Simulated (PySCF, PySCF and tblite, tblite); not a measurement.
# C6H9BO: a scan of ring puckering, part 3 of 4

PySCF and tblite. Atoms count from 0.

### 13 Shieldings, coordinate held at -0.1: CAM-B3LYP/pcSseg-1 in dimethylsulfoxide

Job settings and geometry (Å):

```
{"job": {"kind": "nmr", "xc": "CAM-B3LYP", "basis": "pcSseg-1", "solvent": "dimethylsulfoxide", "every": 1, "pop": false}, "charge": 0, "multiplicity": 1}
B      1.770965     1.114681     0.482192
C      0.793931     0.185839    -0.321951
C      1.835532    -0.832866    -0.270847
C      2.698615    -1.663892    -0.181361
C     -0.490622    -0.286686     0.344763
C     -1.623092     0.750235     0.395720
C     -2.388701    -0.245073    -0.478696
O     -1.289465    -1.155115    -0.478663
H      2.550642     1.766737    -0.093173
H      1.742985     1.106377     1.650652
H      0.589736     0.436725    -1.364173
H      3.431227    -2.414696    -0.141546
H     -0.264292    -0.765134     1.304942
H     -2.045542     0.927236     1.380667
H     -1.388224     1.698828    -0.081238
H     -3.277872    -0.689288    -0.021374
H     -2.633408     0.096658    -1.488846
```

The log of the run:

```text
coarse grid: 14272 points
cycle   1  E = -333.6217061225  dE =  1.365e+00  |g| = 6.553e-01  |ddm| = 3.785e+00
cycle   2  E = -333.5982215588  dE =  2.348e-02  |g| = 7.966e-01  |ddm| = 1.026e+00
cycle   3  E = -333.7050195805  dE = -1.068e-01  |g| = 6.780e-02  |ddm| = 5.512e-01
cycle   4  E = -333.7058565906  dE = -8.370e-04  |g| = 2.755e-02  |ddm| = 7.550e-02
cycle   5  E = -333.7060165604  dE = -1.600e-04  |g| = 1.166e-02  |ddm| = 3.043e-02
cycle   6  E = -333.7060456451  dE = -2.908e-05  |g| = 3.603e-03  |ddm| = 1.017e-02
cycle   7  E = -333.7060488034  dE = -3.158e-06  |g| = 4.736e-04  |ddm| = 2.720e-03
final grid: 138016 points
cycle   8  E = -333.7836531005  dE = -3.646e-05  |g| = 4.661e-03  |ddm| = 2.574e-02
cycle   9  E = -333.7836529401  dE =  1.604e-07  |g| = 5.077e-03  |ddm| = 7.033e-03
cycle  10  E = -333.7836577433  dE = -4.803e-06  |g| = 6.765e-04  |ddm| = 3.201e-03
cycle  11  E = -333.7836578229  dE = -7.962e-08  |g| = 1.575e-04  |ddm| = 5.627e-04
cycle  12  E = -333.7836578278  dE = -4.916e-09  |g| = 5.451e-05  |ddm| = 2.005e-04
cycle  13  E = -333.7836578285  dE = -6.775e-10  |g| = 1.840e-05  |ddm| = 5.250e-05
converged SCF energy = -333.7836578285

GIAO shielding tensors (ppm)
atom      isotropic    diamagn.    paramagn.     s11        s22        s33       span
  0 B       46.230     191.961    -145.731     -3.990     10.056    132.623    136.613
  1 C      139.737     246.682    -106.946    113.225    140.657    165.328     52.103
  2 C      108.700     263.804    -155.104     -8.086     38.380    295.806    303.893
  3 C       87.048     256.916    -169.868     -8.377     28.858    240.661    249.038
  4 C       93.817     243.549    -149.732     63.858     81.423    136.170     72.312
  5 C      154.288     249.374     -95.085    131.988    147.718    183.159     51.172
  6 C      113.844     245.967    -132.123     84.329     88.045    169.158     84.829
  7 O      291.898     401.124    -109.226    232.523    277.891    365.280    132.757
  8 H       26.141      29.019      -2.878     22.745     26.678     29.000      6.255
  9 H       26.364      30.103      -3.739     21.999     28.113     28.982      6.983
 10 H       27.945      28.913      -0.967     23.580     28.377     31.879      8.299
 11 H       29.202      33.396      -4.193     23.876     24.281     39.450     15.574
 12 H       26.630      31.338      -4.708     23.575     27.472     28.842      5.267
 13 H       28.674      29.536      -0.862     25.731     26.865     33.425      7.695
 14 H       29.407      30.285      -0.878     26.728     28.319     33.173      6.445
 15 H       26.826      27.923      -1.097     23.985     24.821     31.672      7.687
 16 H       26.845      28.618      -1.773     24.090     24.527     31.917      7.827
```

It took 28 s on 1 thread of Intel Xeon Platinum 8488C, shared host; peak memory 0.95 GiB.

In short: HOMO -8.65 eV, LUMO -0.24 eV; dipole 1.90 D.

### 14 Shieldings, coordinate held at 14.8: CAM-B3LYP/pcSseg-1 in dimethylsulfoxide

Job settings and geometry (Å):

```
{"job": {"kind": "nmr", "xc": "CAM-B3LYP", "basis": "pcSseg-1", "solvent": "dimethylsulfoxide", "every": 1, "pop": false}, "charge": 0, "multiplicity": 1}
B      1.753972     1.118068     0.373087
C      0.712607     0.153816    -0.297636
C      1.774314    -0.844780    -0.276572
C      2.662032    -1.652637    -0.216127
C     -0.508961    -0.294761     0.494026
C     -1.659771     0.722199     0.500918
C     -2.269983    -0.203161    -0.552430
O     -1.346507    -1.236453    -0.208052
H      2.472605     1.744649    -0.302289
H      1.831547     1.166387     1.538536
H      0.427749     0.352246    -1.331792
H      3.413007    -2.386024    -0.197750
H     -0.206783    -0.693821     1.467560
H     -2.214705     0.735844     1.434034
H     -1.413410     1.735478     0.193035
H     -3.305711    -0.517518    -0.406769
H     -2.132436     0.135868    -1.584543
```

The log of the run:

```text
coarse grid: 14272 points
cycle   1  E = -333.6198221875  dE =  1.381e+00  |g| = 6.541e-01  |ddm| = 3.799e+00
cycle   2  E = -333.5952091014  dE =  2.461e-02  |g| = 7.995e-01  |ddm| = 1.049e+00
cycle   3  E = -333.7029345788  dE = -1.077e-01  |g| = 6.836e-02  |ddm| = 5.729e-01
cycle   4  E = -333.7037831687  dE = -8.486e-04  |g| = 2.818e-02  |ddm| = 7.762e-02
cycle   5  E = -333.7039498158  dE = -1.666e-04  |g| = 1.202e-02  |ddm| = 3.086e-02
cycle   6  E = -333.7039808987  dE = -3.108e-05  |g| = 3.598e-03  |ddm| = 1.051e-02
cycle   7  E = -333.7039840521  dE = -3.153e-06  |g| = 4.765e-04  |ddm| = 2.748e-03
final grid: 138016 points
cycle   8  E = -333.7820102278  dE = -3.644e-05  |g| = 4.760e-03  |ddm| = 2.765e-02
cycle   9  E = -333.7820097999  dE =  4.279e-07  |g| = 5.302e-03  |ddm| = 7.278e-03
cycle  10  E = -333.7820150278  dE = -5.228e-06  |g| = 6.737e-04  |ddm| = 3.411e-03
cycle  11  E = -333.7820151070  dE = -7.922e-08  |g| = 1.641e-04  |ddm| = 5.671e-04
cycle  12  E = -333.7820151123  dE = -5.325e-09  |g| = 5.869e-05  |ddm| = 2.158e-04
cycle  13  E = -333.7820151131  dE = -7.874e-10  |g| = 1.884e-05  |ddm| = 5.524e-05
converged SCF energy = -333.7820151131

GIAO shielding tensors (ppm)
atom      isotropic    diamagn.    paramagn.     s11        s22        s33       span
  0 B       48.591     192.018    -143.426     -0.542     14.157    132.160    132.702
  1 C      143.105     246.705    -103.600    113.623    145.814    169.879     56.256
  2 C      108.794     263.533    -154.739     -8.050     39.404    295.028    303.078
  3 C       86.186     256.868    -170.682    -11.617     28.027    242.148    253.765
  4 C       92.812     243.534    -150.722     66.450     76.946    135.040     68.590
  5 C      152.131     249.908     -97.777    126.765    153.789    175.839     49.075
  6 C      112.488     247.127    -134.639     80.448     88.779    168.237     87.789
  7 O      287.109     401.292    -114.183    219.606    288.848    352.874    133.267
  8 H       26.248      29.068      -2.820     22.977     26.652     29.116      6.139
  9 H       26.476      30.099      -3.623     22.342     27.992     29.096      6.754
 10 H       27.644      28.853      -1.209     22.862     28.392     31.679      8.817
 11 H       29.188      33.362      -4.174     23.788     24.238     39.538     15.750
 12 H       26.951      31.209      -4.257     23.336     27.969     29.549      6.213
 13 H       28.342      29.665      -1.323     25.776     26.585     32.664      6.888
 14 H       29.824      30.108      -0.284     26.169     28.591     34.712      8.542
 15 H       27.070      27.891      -0.821     24.321     24.635     32.255      7.934
 16 H       26.611      29.453      -2.842     24.107     24.366     31.360      7.253
```

Run time: 28 s. Hardware: 1 thread of Intel Xeon Platinum 8488C, shared host; peak memory 0.95 GiB.

This run: HOMO -8.68 eV, LUMO -0.22 eV; dipole 1.78 D.

### 15 Shieldings, coordinate held at 27.6: CAM-B3LYP/pcSseg-1 in dimethylsulfoxide

Job settings and geometry (Å):

```
{"job": {"kind": "nmr", "xc": "CAM-B3LYP", "basis": "pcSseg-1", "solvent": "dimethylsulfoxide", "every": 1, "pop": false}, "charge": 0, "multiplicity": 1}
B      1.730697     1.128350     0.289139
C      0.664899     0.139629    -0.306097
C      1.727123    -0.859021    -0.282090
C      2.616711    -1.665403    -0.233711
C     -0.511714    -0.271081     0.561400
C     -1.701480     0.697820     0.583583
C     -2.158461    -0.168137    -0.588748
O     -1.424478    -1.256989    -0.027592
H      2.423963     1.724990    -0.437581
H      1.851385     1.220672     1.447866
H      0.356561     0.300825    -1.338411
H      3.369003    -2.397445    -0.218996
H     -0.151717    -0.627761     1.531847
H     -2.323603     0.553106     1.459529
H     -1.504997     1.755672     0.410545
H     -3.223356    -0.397519    -0.679073
H     -1.766769     0.145363    -1.559344
```

The log of the run:

```text
coarse grid: 14272 points
cycle   1  E = -333.6096224870  dE =  1.398e+00  |g| = 6.600e-01  |ddm| = 3.803e+00
cycle   2  E = -333.5778708358  dE =  3.175e-02  |g| = 8.282e-01  |ddm| = 1.071e+00
cycle   3  E = -333.6947594208  dE = -1.169e-01  |g| = 6.957e-02  |ddm| = 5.911e-01
cycle   4  E = -333.6956431874  dE = -8.838e-04  |g| = 2.951e-02  |ddm| = 7.944e-02
cycle   5  E = -333.6958250304  dE = -1.818e-04  |g| = 1.274e-02  |ddm| = 3.157e-02
cycle   6  E = -333.6958601753  dE = -3.514e-05  |g| = 3.578e-03  |ddm| = 1.103e-02
cycle   7  E = -333.6958633176  dE = -3.142e-06  |g| = 4.890e-04  |ddm| = 2.814e-03
final grid: 138016 points
cycle   8  E = -333.7736547206  dE = -3.724e-05  |g| = 4.798e-03  |ddm| = 2.910e-02
cycle   9  E = -333.7736541069  dE =  6.138e-07  |g| = 5.444e-03  |ddm| = 7.322e-03
cycle  10  E = -333.7736596437  dE = -5.537e-06  |g| = 7.096e-04  |ddm| = 3.489e-03
cycle  11  E = -333.7736597322  dE = -8.844e-08  |g| = 1.746e-04  |ddm| = 5.987e-04
cycle  12  E = -333.7736597381  dE = -5.953e-09  |g| = 6.345e-05  |ddm| = 2.143e-04
cycle  13  E = -333.7736597390  dE = -9.197e-10  |g| = 2.067e-05  |ddm| = 6.031e-05
converged SCF energy = -333.7736597390

GIAO shielding tensors (ppm)
atom      isotropic    diamagn.    paramagn.     s11        s22        s33       span
  0 B       48.495     191.990    -143.495     -0.845     14.825    131.504    132.348
  1 C      148.888     246.131     -97.242    118.574    149.068    179.022     60.449
  2 C      108.872     263.790    -154.918     -7.657     39.515    294.756    302.413
  3 C       86.334     256.702    -170.368    -12.389     27.114    244.278    256.667
  4 C       90.115     243.306    -153.191     64.584     72.747    133.014     68.430
  5 C      147.793     250.262    -102.469    120.602    157.960    164.818     44.217
  6 C      111.514     248.080    -136.565     76.498     93.512    164.532     88.034
  7 O      267.171     402.108    -134.937    185.149    289.460    326.905    141.756
  8 H       26.233      29.023      -2.790     22.963     26.611     29.126      6.164
  9 H       26.479      29.997      -3.518     22.349     27.951     29.137      6.787
 10 H       27.337      28.441      -1.104     21.930     28.311     31.769      9.840
 11 H       29.213      33.339      -4.127     23.760     24.194     39.685     15.925
 12 H       27.109      31.026      -3.917     23.099     28.199     30.030      6.931
 13 H       28.309      30.016      -1.707     25.961     26.578     32.387      6.426
 14 H       29.982      29.957       0.026     25.687     28.275     35.985     10.297
 15 H       27.338      28.061      -0.723     24.402     24.645     32.966      8.565
 16 H       26.621      29.940      -3.319     23.759     25.013     31.092      7.333
```

It took 33 s on 1 thread of Intel Xeon Platinum 8488C, shared host; peak memory 1.1 GiB.

In short: HOMO -8.76 eV, LUMO -0.24 eV; dipole 1.75 D.

### 16 Couplings, coordinate held at -34: B3LYP/6-31G*+pcJ-1

Job settings and geometry (Å):

```
{"job": {"kind": "j", "xc": "B3LYP", "basis": {"default": "6-31G*", "H": "pcJ-1"}, "nuclei": ["H"], "every": 2, "pop": false}, "charge": 0, "multiplicity": 1}
B      1.788828     1.041115     0.704444
C      0.891879     0.282368    -0.338846
C      1.853780    -0.811604    -0.272182
C      2.646413    -1.707959    -0.165234
C     -0.495269    -0.159493     0.077389
C     -1.619398     0.876005     0.138413
C     -2.430767    -0.354999    -0.259995
O     -1.299638    -0.786707    -1.008412
H      2.677502     1.697764     0.327541
H      1.592790     0.895647     1.847272
H      0.857811     0.667766    -1.358609
H      3.322685    -2.509612    -0.118469
H     -0.472122    -0.819619     0.947736
H     -1.823670     1.380124     1.083249
H     -1.548749     1.581611    -0.680778
H     -2.652213    -1.024951     0.576176
H     -3.316093    -0.224384    -0.887427
```

The log of the run:

```text
coarse grid: 14272 points
cycle   1  E = -333.9389981124  dE =  1.118e+00  |g| = 6.943e-01  |ddm| = 3.898e+00
cycle   2  E = -333.7784862279  dE =  1.605e-01  |g| = 1.143e+00  |ddm| = 1.782e+00
cycle   3  E = -334.0391602633  dE = -2.607e-01  |g| = 1.525e-01  |ddm| = 1.266e+00
cycle   4  E = -334.0439884043  dE = -4.828e-03  |g| = 4.732e-02  |ddm| = 1.681e-01
cycle   5  E = -334.0443416874  dE = -3.533e-04  |g| = 3.001e-02  |ddm| = 6.043e-02
cycle   6  E = -334.0445464984  dE = -2.048e-04  |g| = 9.551e-03  |ddm| = 3.033e-02
cycle   7  E = -334.0445703111  dE = -2.381e-05  |g| = 1.400e-03  |ddm| = 8.692e-03
cycle   8  E = -334.0445708291  dE = -5.180e-07  |g| = 2.402e-04  |ddm| = 1.612e-03
final grid: 138016 points
cycle   9  E = -333.9855065507  dE = -4.625e-05  |g| = 6.949e-03  |ddm| = 3.621e-02
cycle  10  E = -333.9854986263  dE =  7.924e-06  |g| = 9.344e-03  |ddm| = 1.409e-02
cycle  11  E = -333.9855182021  dE = -1.958e-05  |g| = 1.982e-03  |ddm| = 8.293e-03
cycle  12  E = -333.9855190485  dE = -8.465e-07  |g| = 4.464e-04  |ddm| = 1.839e-03
cycle  13  E = -333.9855190845  dE = -3.601e-08  |g| = 2.583e-04  |ddm| = 5.752e-04
cycle  14  E = -333.9855191002  dE = -1.569e-08  |g| = 4.846e-05  |ddm| = 2.433e-04
cycle  15  E = -333.9855191008  dE = -5.482e-10  |g| = 1.159e-05  |ddm| = 5.723e-05
converged SCF energy = -333.9855191008

Indirect spin-spin couplings (Hz)
  i      j    bonds     total        FC       PSO       DSO        SD
  8 H    9 H    2      3.177     4.070     1.116    -2.009         -
  8 H   10 H    3      7.140     7.158     0.126    -0.144         -
  8 H   11 H    5     -0.166     0.220     0.511    -0.896         -
  8 H   12 H    4     -0.797    -0.398     0.710    -1.109         -
  8 H   13 H    5     -0.163     0.011     0.302    -0.476         -
  8 H   15 H    6     -0.281    -0.002     0.624    -0.903         -
  9 H   10 H    3      8.553     9.341     1.255    -2.043         -
  9 H   12 H    4      0.235    -0.150    -0.698     1.083         -
  9 H   13 H    5      0.301     0.126    -0.370     0.545         -
  9 H   16 H    6     -0.200     0.076     0.678    -0.955         -
 10 H   11 H    4     -4.774    -4.240     0.979    -1.513         -
 10 H   12 H    3      8.365     9.163     1.742    -2.539         -
 10 H   13 H    4     -0.378    -0.043     0.826    -1.162         -
 10 H   14 H    4      0.306    -0.208    -0.984     1.498         -
 10 H   15 H    5     -0.198     0.278     1.113    -1.589         -
 10 H   16 H    5     -0.617    -0.333     0.643    -0.927         -
 11 H   13 H    6     -0.276     0.007     0.548    -0.830         -
 11 H   14 H    6     -0.288     0.013     0.609    -0.910         -
 11 H   15 H    7     -0.212    -0.010     0.327    -0.528         -
 11 H   16 H    7     -0.387    -0.108     0.536    -0.815         -
 12 H   13 H    3      2.469     2.435     0.225    -0.191         -
 12 H   14 H    3      8.326     9.246     1.873    -2.793         -
 12 H   15 H    4      0.224    -0.419    -1.292     1.935         -
 12 H   16 H    4     -1.135    -0.373     1.509    -2.272         -
 13 H   14 H    2     -7.576    -7.111     1.970    -2.435         -
 13 H   15 H    3      2.283     2.342     0.346    -0.406         -
 13 H   16 H    3     -0.179     0.360     1.154    -1.692         -
 14 H   15 H    3      8.692     9.661     1.934    -2.904         -
 14 H   16 H    3      6.258     6.285     0.241    -0.268         -
 15 H   16 H    2     -4.132    -3.633     1.844    -2.343         -
```

Run time: 30 s. Hardware: 1 thread of Intel Xeon Platinum 8488C, shared host; peak memory 1 GiB.

Key values: HOMO -6.78 eV, LUMO -1.29 eV; dipole 0.87 D.

### 17 Couplings, coordinate held at -7.7: B3LYP/6-31G*+pcJ-1

Job settings and geometry (Å):

```
{"job": {"kind": "j", "xc": "B3LYP", "basis": {"default": "6-31G*", "H": "pcJ-1"}, "nuclei": ["H"], "every": 2, "pop": false}, "charge": 0, "multiplicity": 1}
B      1.771155     1.112896     0.529061
C      0.828100     0.196833    -0.329768
C      1.856260    -0.834397    -0.262171
C      2.708736    -1.674823    -0.163441
C     -0.487712    -0.276853     0.269383
C     -1.609668     0.769581     0.346883
C     -2.426217    -0.259560    -0.437262
O     -1.277651    -1.085551    -0.622971
H      2.571498     1.775705    -0.004409
H      1.698563     1.081523     1.695085
H      0.667690     0.469770    -1.374349
H      3.432900    -2.433267    -0.116743
H     -0.310947    -0.806880     1.213390
H     -1.970975     1.018329     1.341035
H     -1.391322     1.679714    -0.206760
H     -3.195668    -0.772736     0.148462
H     -2.852325     0.070284    -1.388356
```

The log of the run:

```text
coarse grid: 14272 points
cycle   1  E = -333.9583135541  dE =  1.091e+00  |g| = 6.851e-01  |ddm| = 3.931e+00
cycle   2  E = -333.8408177264  dE =  1.175e-01  |g| = 1.046e+00  |ddm| = 1.563e+00
cycle   3  E = -334.0558033236  dE = -2.150e-01  |g| = 1.405e-01  |ddm| = 1.047e+00
cycle   4  E = -334.0598090969  dE = -4.006e-03  |g| = 4.344e-02  |ddm| = 1.549e-01
cycle   5  E = -334.0601040787  dE = -2.950e-04  |g| = 2.781e-02  |ddm| = 5.589e-02
cycle   6  E = -334.0602808100  dE = -1.767e-04  |g| = 8.676e-03  |ddm| = 2.805e-02
cycle   7  E = -334.0603004455  dE = -1.964e-05  |g| = 1.217e-03  |ddm| = 7.813e-03
cycle   8  E = -334.0603008456  dE = -4.001e-07  |g| = 1.907e-04  |ddm| = 1.407e-03
final grid: 138016 points
cycle   9  E = -334.0002796594  dE = -4.268e-05  |g| = 6.934e-03  |ddm| = 3.608e-02
cycle  10  E = -334.0002729858  dE =  6.674e-06  |g| = 9.007e-03  |ddm| = 1.387e-02
cycle  11  E = -334.0002914118  dE = -1.843e-05  |g| = 1.768e-03  |ddm| = 7.980e-03
cycle  12  E = -334.0002920795  dE = -6.677e-07  |g| = 4.495e-04  |ddm| = 1.651e-03
cycle  13  E = -334.0002921191  dE = -3.959e-08  |g| = 2.372e-04  |ddm| = 5.579e-04
cycle  14  E = -334.0002921322  dE = -1.311e-08  |g| = 4.230e-05  |ddm| = 2.175e-04
cycle  15  E = -334.0002921326  dE = -4.297e-10  |g| = 9.810e-06  |ddm| = 5.047e-05
converged SCF energy = -334.0002921326

Indirect spin-spin couplings (Hz)
  i      j    bonds     total        FC       PSO       DSO        SD
  8 H    9 H    2      3.235     4.133     1.107    -2.004         -
  8 H   10 H    3      6.988     7.001     0.107    -0.120         -
  8 H   11 H    5     -0.152     0.233     0.509    -0.894         -
  8 H   12 H    4     -0.836    -0.434     0.712    -1.114         -
  8 H   13 H    5     -0.153     0.080     0.454    -0.687         -
  8 H   15 H    6     -0.257     0.045     0.683    -0.985         -
  8 H   16 H    6     -0.186     0.012     0.462    -0.659         -
  9 H   10 H    3      8.491     9.279     1.241    -2.029         -
  9 H   12 H    4      0.227    -0.170    -0.719     1.116         -
  9 H   13 H    5      0.225     0.114    -0.214     0.324         -
  9 H   15 H    6     -0.203    -0.003     0.517    -0.717         -
  9 H   16 H    6     -0.240     0.028     0.653    -0.922         -
 10 H   11 H    4     -4.781    -4.247     0.969    -1.502         -
 10 H   12 H    3      8.734     9.530     1.771    -2.567         -
 10 H   13 H    4     -0.572    -0.130     1.060    -1.502         -
 10 H   14 H    4      0.185    -0.289    -0.850     1.324         -
 10 H   15 H    5     -0.273     0.197     1.036    -1.506         -
 11 H   13 H    6     -0.287    -0.008     0.542    -0.821         -
 11 H   14 H    6     -0.267     0.028     0.610    -0.904         -
 11 H   15 H    7     -0.267    -0.015     0.472    -0.725         -
 11 H   16 H    7     -0.285    -0.013     0.512    -0.784         -
 12 H   13 H    3      7.981     7.774    -0.092     0.299         -
 12 H   14 H    3      7.029     7.773     1.589    -2.333         -
 12 H   15 H    4     -0.863    -0.692     0.312    -0.483         -
 12 H   16 H    4     -0.933    -0.085     1.664    -2.512         -
 13 H   14 H    2    -11.683   -11.280     1.951    -2.354         -
 13 H   15 H    3      8.480     8.381     0.081     0.018         -
 13 H   16 H    3      3.921     4.614     1.466    -2.159         -
 14 H   15 H    3      7.749     8.556     1.654    -2.460         -
 14 H   16 H    3     10.157    10.041     0.022     0.094         -
 15 H   16 H    2     -6.210    -5.722     1.847    -2.335         -
```

Wall time 28 s (1 thread of Intel Xeon Platinum 8488C, shared host); peak memory 0.97 GiB.

Key values: HOMO -6.71 eV, LUMO -1.27 eV; dipole 0.95 D.

(Continued in part 4 of 4.)
